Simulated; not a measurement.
# CH6AsBOSi: the cost of one run

Computed with an electronic-structure code, driven from Python. The levels of theory stand in the script.

## Step 1: The structure

Bond lengths: B1–C2 1.527 Å, C2–O3 1.397 Å, O3–As4 1.970 Å, C2–Si5 1.869 Å, As4–Si5 2.276 Å, B1–H6 1.235 Å, B1–H7 1.206 Å, C2–H8 1.083 Å, As4–H9 1.599 Å, Si5–H10 1.433 Å, Si5–H11 1.478 Å. Angles (14 of 19 angles, heavy atoms first): B1–C2–O3 108.9°, B1–C2–Si5 111.0°, O3–C2–Si5 105.1°, C2–O3–As4 101.4°, O3–As4–Si5 75.4°, C2–Si5–As4 78.1°, B1–C2–H8 113.0°, O3–C2–H8 110.4°, Si5–C2–H8 108.1°, C2–B1–H6 121.6°, C2–B1–H7 123.3°, O3–As4–H9 89.3°, Si5–As4–H9 93.1°, C2–Si5–H10 113.2°.

No structure file is read: the coordinates are typed or built in the script.

## Step 2: The script

Contents of run_methods.py:

```python
from pathlib import Path
import warnings

import dft as az
import numpy as np

warnings.simplefilter('ignore', az.DeckWarning)

molecule = (
    az.Crystal.molecule()
    .atom('B', (-1.4664, 0.6474, 0.1131))
    .atom('C', (-0.5676, -0.5558, -0.1637))
    .atom('O', (-0.272, -1.189, 1.0463))
    .atom('As', (1.6888, -1.0132, 1.1095))
    .atom('Si', (1.0862, -0.0149, -0.8452))
    .atom('H', (-2.5699, 0.7692, -0.4278))
    .atom('H', (-1.1512, 1.555, 0.8421))
    .atom('H', (-1.0053, -1.2589, -0.8611))
    .atom('H', (1.5204, 0.336, 1.9514))
    .atom('H', (1.5055, -0.7787, -1.9828))
    .atom('H', (1.2969, 1.446, -0.7611))
)

calc = molecule.calculation().basis(gaussian='def2-SVP')

print('functional    E (Ha)        dipole (D)   HOMO (eV)  LUMO (eV)')
for name in ['pbe0', 'lda', 'r2scan0', 'r2scan']:
    r = calc.functional(name).forces().orbitals().run(threads=1, runs_dir='runs').report
    lines = Path(r['orbitals_path']).read_text().splitlines()
    field_of = lambda key: [line.split('=')[1].strip() for line in lines if line.startswith(key)]
    orbitals = [(27.211386 * float(e), s, float(n)) for e, s, n in zip(field_of('Ene='), field_of('Spin='), field_of('Occup='))]
    homo = max(e for e, _, n in orbitals if n > 0.5)
    lumo = min(e for e, _, n in orbitals if n < 0.5)
    dipole = 4.803205 * np.linalg.norm(r['charge_distribution']['dipole_moment_e_ang'])
    print(f'{name:10s} {r["free_energy_ev"] / 27.211386246:14.6f} {dipole:9.3f} {homo:11.3f} {lumo:10.3f}')
```

## Step 3: The calls as engine input

The engine receives this input (first run):

```yaml
crystal:
  periodic: [false, false, false]
  atoms:
    - { symbol: B, position_ang: [-1.4664, 0.6474, 0.1131] }
    - { symbol: C, position_ang: [-0.5676, -0.5558, -0.1637] }
    - { symbol: O, position_ang: [-0.272, -1.189, 1.0463] }
    - { symbol: As, position_ang: [1.6888, -1.0132, 1.1095] }
    - { symbol: Si, position_ang: [1.0862, -0.0149, -0.8452] }
    - { symbol: H, position_ang: [-2.5699, 0.7692, -0.4278] }
    - { symbol: H, position_ang: [-1.1512, 1.555, 0.8421] }
    - { symbol: H, position_ang: [-1.0053, -1.2589, -0.8611] }
    - { symbol: H, position_ang: [1.5204, 0.336, 1.9514] }
    - { symbol: H, position_ang: [1.5055, -0.7787, -1.9828] }
    - { symbol: H, position_ang: [1.2969, 1.446, -0.7611] }
basis:
  gaussian:
    orbitals: def2-SVP
hamiltonian:
  xc: pbe0
output:
  orbitals: {}
  forces: true
```

## Step 4: The run

On the command line:

```sh
python run_methods.py
```

**Question.** How long does this script take on 1 thread of Arm Neoverse V1, shared host, and how much memory does it need?

About 39 s, with a peak of 0.39 GiB.
